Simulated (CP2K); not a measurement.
# AlSiNH6O (SMILES O[SiH2][NH][AlH2]) at AM1

What is the vertical singlet–triplet gap of AlSiNH6O at AM1? 

The calculation is run with CP2K 2026.2.

2 further runs of the same task are left out: 1 that didn't finish, 1 set aside as unsound or not needed.

## Step 1: Starting point

The species is AlSiNH6O (10 atoms), meant as a singlet with charge 0. SMILES: `O[SiH2][NH][AlH2]`. Geometry: relaxed at PBE0-D4/def2-TZVP. This is one conformer, not always the lowest.

Bond lengths: O1–Si2 1.650 Å, Si2–N3 1.711 Å, N3–Al4 1.785 Å, O1–H5 0.958 Å, Si2–H6 1.486 Å, Si2–H7 1.491 Å, N3–H8 1.013 Å, Al4–H9 1.580 Å, Al4–H10 1.583 Å. Some angles: O1–Si2–N3 109.6°, Si2–N3–Al4 128.8°, O1–Si2–H6 111.3°, O1–Si2–H7 107.7°, N3–Si2–H6 106.5°, N3–Si2–H7 112.1°, Si2–O1–H5 117.1°, Si2–N3–H8 114.7°, Al4–N3–H8 116.5°, N3–Al4–H9 118.3°.

## Step 2: A single-point energy at AM1

The input, mol.inp:

```
&GLOBAL
  PROJECT mol
  RUN_TYPE ENERGY
  PRINT_LEVEL MEDIUM
&END

&FORCE_EVAL
  METHOD QUICKSTEP
  &DFT
    CHARGE 0
    MULTIPLICITY 1
    &QS
      METHOD AM1
      EPS_DEFAULT 1.0E-10
      &SE
        &COULOMB
          CUTOFF [angstrom] 50
          RC_RANGE [angstrom] 0
        &END
        &EXCHANGE
          CUTOFF [angstrom] 50
          RC_RANGE [angstrom] 0
        &END
      &END
    &END
    &POISSON
      PERIODIC NONE
      POISSON_SOLVER ANALYTIC
    &END
    &SCF
      SCF_GUESS ATOMIC
      EPS_SCF 1.0E-07
      MAX_SCF 100
      &DIAGONALIZATION
        ALGORITHM STANDARD
      &END
      &MIXING
        METHOD DIRECT_P_MIXING
        ALPHA 0.4
      &END
    &END
    &PRINT
      &MOMENTS
        PERIODIC F
        REFERENCE COM
        MAX_MOMENT 1
      &END
      &MO ON
        ENERGIES T
        OCCUPATION_NUMBERS T
        NDIGITS 6
        &EACH
          QS_SCF 0
        &END
        ADD_LAST NUMERIC
      &END
      &HIRSHFELD OFF
      &END
    &END
  &END
  &SUBSYS
    &CELL
      ABC [angstrom] 16.8 14.7 16.7
      PERIODIC NONE
    &END
    &COORD
      O     -1.817400    -0.693800    -1.056500
      Si    -0.576600     0.373900    -0.851600
      N      0.693300    -0.382300     0.009600
      Al     1.233300    -0.094800     1.686300
      H     -2.399800    -0.547900    -1.803100
      H     -1.000200     1.543800    -0.039500
      H     -0.142800     0.831300    -2.203200
      H      1.159400    -1.127800    -0.493000
      H      0.508400     1.030600     2.525200
      H      2.425400    -0.984200     2.228700
    &END
    &TOPOLOGY
      &CENTER_COORDINATES
      &END
    &END
  &END
&END
```

The run is started by

```
$ OMP_NUM_THREADS=1 cp2k.psmp mol.inp > mol.out
```

Standard output:

```text
CP2K| version string:                                       CP2K version 2026.2
 CP2K| Input file name                                                   mol.inp

 GLOBAL| Basis set file name                                           BASIS_SET
 GLOBAL| Potential file name                                           POTENTIAL
 GLOBAL| Coordinate file name                                      __STD_INPUT__
 GLOBAL| Method name                                                        CP2K
 GLOBAL| Project name                                                        mol
 GLOBAL| Run type                                                         ENERGY
 GLOBAL| FFT library                                                       FFTW3
 GLOBAL| Diagonalization library                                       ScaLAPACK
 GLOBAL| Global print level                                               MEDIUM
 GLOBAL| Total number of message passing processes                             1
 GLOBAL| Number of threads for this process                                    1
 GLOBAL| CPU model name                                                  UNKNOWN

 CELL| Volume [angstrom^3]:                                          4124.232000
 CELL| Vector a [angstrom]:      16.800     0.000     0.000   |a| =    16.800000
 CELL| Vector b [angstrom]:       0.000    14.700     0.000   |b| =    14.700000
 CELL| Vector c [angstrom]:       0.000     0.000    16.700   |c| =    16.700000
 CELL| Angle (b,c), alpha [degree]:                                    90.000000
 CELL| Angle (a,c), beta  [degree]:                                    90.000000
 CELL| Angle (a,b), gamma [degree]:                                    90.000000
 CELL| Numerically orthorhombic:                                             YES
 CELL| Periodicity                                                          NONE

 GENERATE|  Preliminary Number of Bonds generated:                             0
 GENERATE|  Achieved consistency in connectivity generation.

                                   2008 - 2015

 SEMIEMPIRICAL|                             Coulomb Integral cutoff/taper values
 SEMIEMPIRICAL| Cutoff [a.u.]                                             94.486
 SEMIEMPIRICAL| Taper  [a.u.]                                             94.486
 SEMIEMPIRICAL| Range  [a.u.]                                              0.000

 SEMIEMPIRICAL|                            Exchange Integral cutoff/taper values
 SEMIEMPIRICAL| Cutoff [a.u.]                                             94.486
 SEMIEMPIRICAL| Taper  [a.u.]                                             94.486
 SEMIEMPIRICAL| Range  [a.u.]                                              0.000

 ATOMIC KIND INFORMATION

  1. Atomic kind: O                                     Number of atoms:       1

     Orbital Basis Set                                             Oxygen_STO-6G

       Number of orbital shell sets:                                           2
       Number of orbital shells:                                               2
       Number of primitive Cartesian functions:                               12
       Number of Cartesian basis functions:                                    4
       Number of spherical basis functions:                                    4
       Norm type:                                                              2

     AE Potential information for                                         Oxygen
       Gaussian exponent of the core charge distribution:               3.753049
       Electronic configuration (s p d ...):                       2   4   0   0

  2. Atomic kind: Si                                    Number of atoms:       1

     Orbital Basis Set                                            Silicon_STO-6G

       Number of orbital shell sets:                                           2
       Number of orbital shells:                                               2
       Number of primitive Cartesian functions:                               12
       Number of Cartesian basis functions:                                    4
       Number of spherical basis functions:                                    4
       Norm type:                                                              2

     AE Potential information for                                        Silicon
       Gaussian exponent of the core charge distribution:               1.623245
       Electronic configuration (s p d ...):                       2   2   0   0

  3. Atomic kind: N                                     Number of atoms:       1

     Orbital Basis Set                                           Nitrogen_STO-6G

       Number of orbital shell sets:                                           2
       Number of orbital shells:                                               2
       Number of primitive Cartesian functions:                               12
       Number of Cartesian basis functions:                                    4
       Number of spherical basis functions:                                    4
       Norm type:                                                              2

     AE Potential information for                                       Nitrogen
       Gaussian exponent of the core charge distribution:               3.555556
       Electronic configuration (s p d ...):                       2   3   0   0

  4. Atomic kind: Al                                    Number of atoms:       1

     Orbital Basis Set                                          Aluminium_STO-6G

       Number of orbital shell sets:                                           2
       Number of orbital shells:                                               2
       Number of primitive Cartesian functions:                               12
       Number of Cartesian basis functions:                                    4
       Number of spherical basis functions:                                    4
       Norm type:                                                              2

     AE Potential information for                                      Aluminium
       Gaussian exponent of the core charge distribution:               1.436369
       Electronic configuration (s p d ...):                       2   1   0   0

  5. Atomic kind: H                                     Number of atoms:       6

     Orbital Basis Set                                           Hydrogen_STO-6G

       Number of orbital shell sets:                                           1
       Number of orbital shells:                                               1
       Number of primitive Cartesian functions:                                6
       Number of Cartesian basis functions:                                    1
       Number of spherical basis functions:                                    1
       Norm type:                                                              2

     AE Potential information for                                       Hydrogen
       Gaussian exponent of the core charge distribution:              12.500000
       Electronic configuration (s p d ...):                       1   0   0   0

 MOLECULE KIND INFORMATION

 All atoms are their own molecule, skipping detailed information

 TOTAL NUMBERS AND MAXIMUM NUMBERS

  Total number of            - Atomic kinds:                                   5
                             - Atoms:                                         10
                             - Shell sets:                                    14
                             - Shells:                                        14
                             - Primitive Cartesian functions:                 84
                             - Cartesian basis functions:                     22
                             - Spherical basis functions:                     22

  Maximum angular momentum of the orbital basis functions:                     1

 MODULE QUICKSTEP: ATOMIC COORDINATES IN ANGSTROM

   Atom Kind Element         X             Y             Z       Z(eff)     Mass
      1    1 O     8      6.569800      6.448200      7.132500   6.0000  15.9994
      2    2 Si   14      7.810600      7.515900      7.337400   4.0000  28.0855
      3    3 N     7      9.080500      6.759700      8.198600   5.0000  14.0067
      4    4 Al   13      9.620500      7.047200      9.875300   3.0000  26.9815
      5    5 H     1      5.987400      6.594100      6.385900   1.0000   1.0079
      6    5 H     1      7.387000      8.685800      8.149500   1.0000   1.0079
      7    5 H     1      8.244400      7.973300      5.985800   1.0000   1.0079
      8    5 H     1      9.546600      6.014200      7.696000   1.0000   1.0079
      9    5 H     1      8.895600      8.172600     10.714200   1.0000   1.0079
     10    5 H     1     10.812600      6.157800     10.417700   1.0000   1.0079

 SCF PARAMETERS         Density guess:                                    ATOMIC
                        --------------------------------------------------------
                        max_scf:                                             100
                        max_scf_history:                                       0
                        max_diis:                                              4
                        --------------------------------------------------------
                        eps_scf:                                        1.00E-07
                        eps_scf_history:                                0.00E+00
                        eps_diis:                                       1.00E-01
                        eps_eigval:                                     1.00E-05
                        --------------------------------------------------------
                        level_shift [a.u.]:                             0.000000
                        --------------------------------------------------------
                        Mixing method:                           DIRECT_P_MIXING
                        --------------------------------------------------------
                        No outer SCF

 PW_GRID| Information for grid number                                          1
 PW_GRID| Cutoff [a.u.]                                                      1.0
 PW_GRID| spherical cutoff:                                                   NO
 PW_GRID|   Bounds   1             -7       7                Points:          15
 PW_GRID|   Bounds   2             -7       7                Points:          15
 PW_GRID|   Bounds   3             -7       7                Points:          15
 PW_GRID| Volume element (a.u.^3)   8.246         Volume (a.u.^3)     27831.6974
 PW_GRID| Grid span                                                    FULLSPACE

 POISSON| Solver                                                        ANALYTIC
 POISSON| Periodicity                                                       NONE

 Extrapolation method: initial_guess

 Number of electrons:                                                         24
 Number of occupied orbitals:                                                 12
 Number of molecular orbitals:                                                12

 Number of orbital functions:                                                 22
 Number of independent orbital functions:                                     22

 SCF WAVEFUNCTION OPTIMIZATION

  Step     Update method      Time    Convergence         Total energy    Change
  ------------------------------------------------------------------------------
     1 P_Mix/Diag. 0.40E+00    0.0     0.73162738       -22.0372980223 -2.20E+01
     2 P_Mix/Diag. 0.40E+00    0.0     0.42386428       -23.7944022728 -1.76E+00
     3 P_Mix/Diag. 0.40E+00    0.0     0.26542503       -25.0867543048 -1.29E+00
     4 P_Mix/Diag. 0.40E+00    0.0     0.16805696       -25.9523720446 -8.66E-01
     5 P_Mix/Diag. 0.40E+00    0.0     0.10635146       -26.5060165385 -5.54E-01
     6 P_Mix/Diag. 0.40E+00    0.0     0.06748359       -26.8513783932 -3.45E-01
     7 DIIS/Diag.  0.67E-02    0.0     0.05042152       -27.0637636231 -2.12E-01
     8 DIIS/Diag.  0.64E-03    0.0     0.00463371       -27.3918189965 -3.28E-01
     9 DIIS/Diag.  0.27E-02    0.0     0.00313963       -27.3917928044  2.62E-05
    10 DIIS/Diag.  0.35E-02    0.0     0.00734242       -27.3917626670  3.01E-05
    11 DIIS/Diag.  0.79E-03    0.0     0.00160282       -27.3918233143 -6.06E-05
    12 DIIS/Diag.  0.57E-04    0.0     0.00012324       -27.3918268695 -3.56E-06
    13 DIIS/Diag.  0.28E-04    0.0     0.00017473       -27.3918269341 -6.46E-08
    14 DIIS/Diag.  0.47E-05    0.0     0.00003005       -27.3918269528 -1.87E-08
    15 DIIS/Diag.  0.21E-05    0.0     0.00000736       -27.3918269534 -6.04E-10
    16 DIIS/Diag.  0.59E-06    0.0     0.00000196       -27.3918269535 -1.09E-10
    17 DIIS/Diag.  0.21E-06    0.0     0.00000036       -27.3918269535 -4.66E-12
    18 DIIS/Diag.  0.14E-06    0.0     0.00000058       -27.3918269535 -3.66E-13
    19 DIIS/Diag.  0.76E-07    0.0     0.00000014       -27.3918269535 -2.70E-13
    20 DIIS/Diag.  0.58E-07    0.0     0.00000015       -27.3918269535 -7.11E-15
    21 DIIS/Diag.  0.60E-07    0.0     0.00000012       -27.3918269535 -2.84E-14
    22 DIIS/Diag.  0.40E-07    0.0     0.00000008       -27.3918269535  0.00E+00

  *** SCF run converged in    22 steps ***

  Core-core repulsion energy [eV]:                           1311.88895615144634
  Core Hamiltonian energy [eV]:                             -1197.29552261095228
  Two-electron integral energy [eV]:                        -1719.92590260852717
  Electronic energy [eV]:                                   -2057.25847391521575

  Total energy [eV]:                                         -745.36951776376975

  Atomic reference energy [eV]:                               741.49463341000705
  Heat of formation [kcal/mol]:                               -89.35696306275570

 MO| EIGENVALUES AND OCCUPATION NUMBERS
 MO|
 MO|  Index      Eigenvalue [a.u.]        Eigenvalue [eV]             Occupation
 MO|      1              -1.330299             -36.199280               2.000000
 MO|      2              -1.163213             -31.652647               2.000000
 MO|      3              -0.679420             -18.487949               2.000000
 MO|      4              -0.610746             -16.619243               2.000000
 MO|      5              -0.587942             -15.998726               2.000000
 MO|      6              -0.539822             -14.689302               2.000000
 MO|      7              -0.505345             -13.751124               2.000000
 MO|      8              -0.466133             -12.684124               2.000000
 MO|      9              -0.445661             -12.127057               2.000000
 MO|     10              -0.405879             -11.044522               2.000000
 MO|     11              -0.392789             -10.688342               2.000000
 MO|     12              -0.382304             -10.403022               2.000000
 MO| Sum:                                                              24.000000
 MO| E(Fermi):           -0.382304 a.u.        -10.403022 eV

 POPULATION ANALYSIS

  # Atom   Element   Kind        Atomic population                    Net charge
       1      O         1                 6.647982                     -0.647982
       2      Si        2                 2.689709                      1.310291
       3      N         3                 5.674535                     -0.674535
       4      Al        4                 2.742413                      0.257587
       5      H         5                 0.757063                      0.242937
       6      H         5                 1.267309                     -0.267309
       7      H         5                 1.302013                     -0.302013
       8      H         5                 0.821054                      0.178946
       9      H         5                 1.042574                     -0.042574
      10      H         5                 1.055348                     -0.055348
 # Total charge                          24.000000                     -0.000000

 SE_DIPOLE| Dipole type                                             non-periodic
 SE_DIPOLE| Moment [a.u.]          -0.00817154      -0.09367458       0.70324483
 SE_DIPOLE| Moment [Debye]         -0.02076998      -0.23809700       1.78746989
 SE_DIPOLE| Derivative [a.u.]       0.00000000       0.00000000       0.00000000

 ENERGY| Total FORCE_EVAL ( QS ) energy [hartree]            -27.391826953489570

 MEMORY| Estimated peak process memory [MiB]                                 138

 -------------------------------------------------------------------------------
 ----                             MULTIGRID INFO                            ----
 -------------------------------------------------------------------------------
 total grid count     :          2970              cutoff [a.u.]            1.00

 -------------------------------------------------------------------------------
 -                                                                             -
 -                                T I M I N G                                  -
 -                                                                             -
 -------------------------------------------------------------------------------
 SUBROUTINE                       CALLS  ASD         SELF TIME        TOTAL TIME
                                MAXIMUM       AVERAGE  MAXIMUM  AVERAGE  MAXIMUM
 CP2K                                 1  1.0    0.002    0.002    0.027    0.027
 qs_energies                          1  2.0    0.000    0.000    0.021    0.021
 scf_env_do_scf                       1  3.0    0.000    0.000    0.020    0.020
 scf_env_do_scf_inner_loop           22  4.0    0.000    0.000    0.020    0.020
 qs_scf_new_mos                      22  5.0    0.000    0.000    0.013    0.013
 calculate_dm_sparse                 22  6.0    0.000    0.000    0.007    0.007
 cp_dbcsr_plus_fm_fm_t               22  7.0    0.000    0.000    0.007    0.007
 dbcsr_multiply_generic              22  8.0    0.000    0.000    0.006    0.006
 qs_ks_update_qs_env                 22  5.0    0.000    0.000    0.005    0.005
 rebuild_ks_matrix                   22  6.0    0.000    0.000    0.005    0.005
 build_se_fock_matrix                22  7.0    0.000    0.000    0.005    0.005
 build_fock_matrix_coulomb           22  8.0    0.001    0.001    0.004    0.004
 qs_init_subsys                       1  2.0    0.000    0.000    0.003    0.003
 make_m2s                            44  9.0    0.000    0.000    0.002    0.002
 copy_dbcsr_to_fm                    22  6.0    0.000    0.000    0.002    0.002
 -------------------------------------------------------------------------------

 -------------------------------------------------------------------------------
```

Wall time 0.22 s (1 thread of Arm Neoverse V2, shared host).

(Part 1 of 2 ends here.)
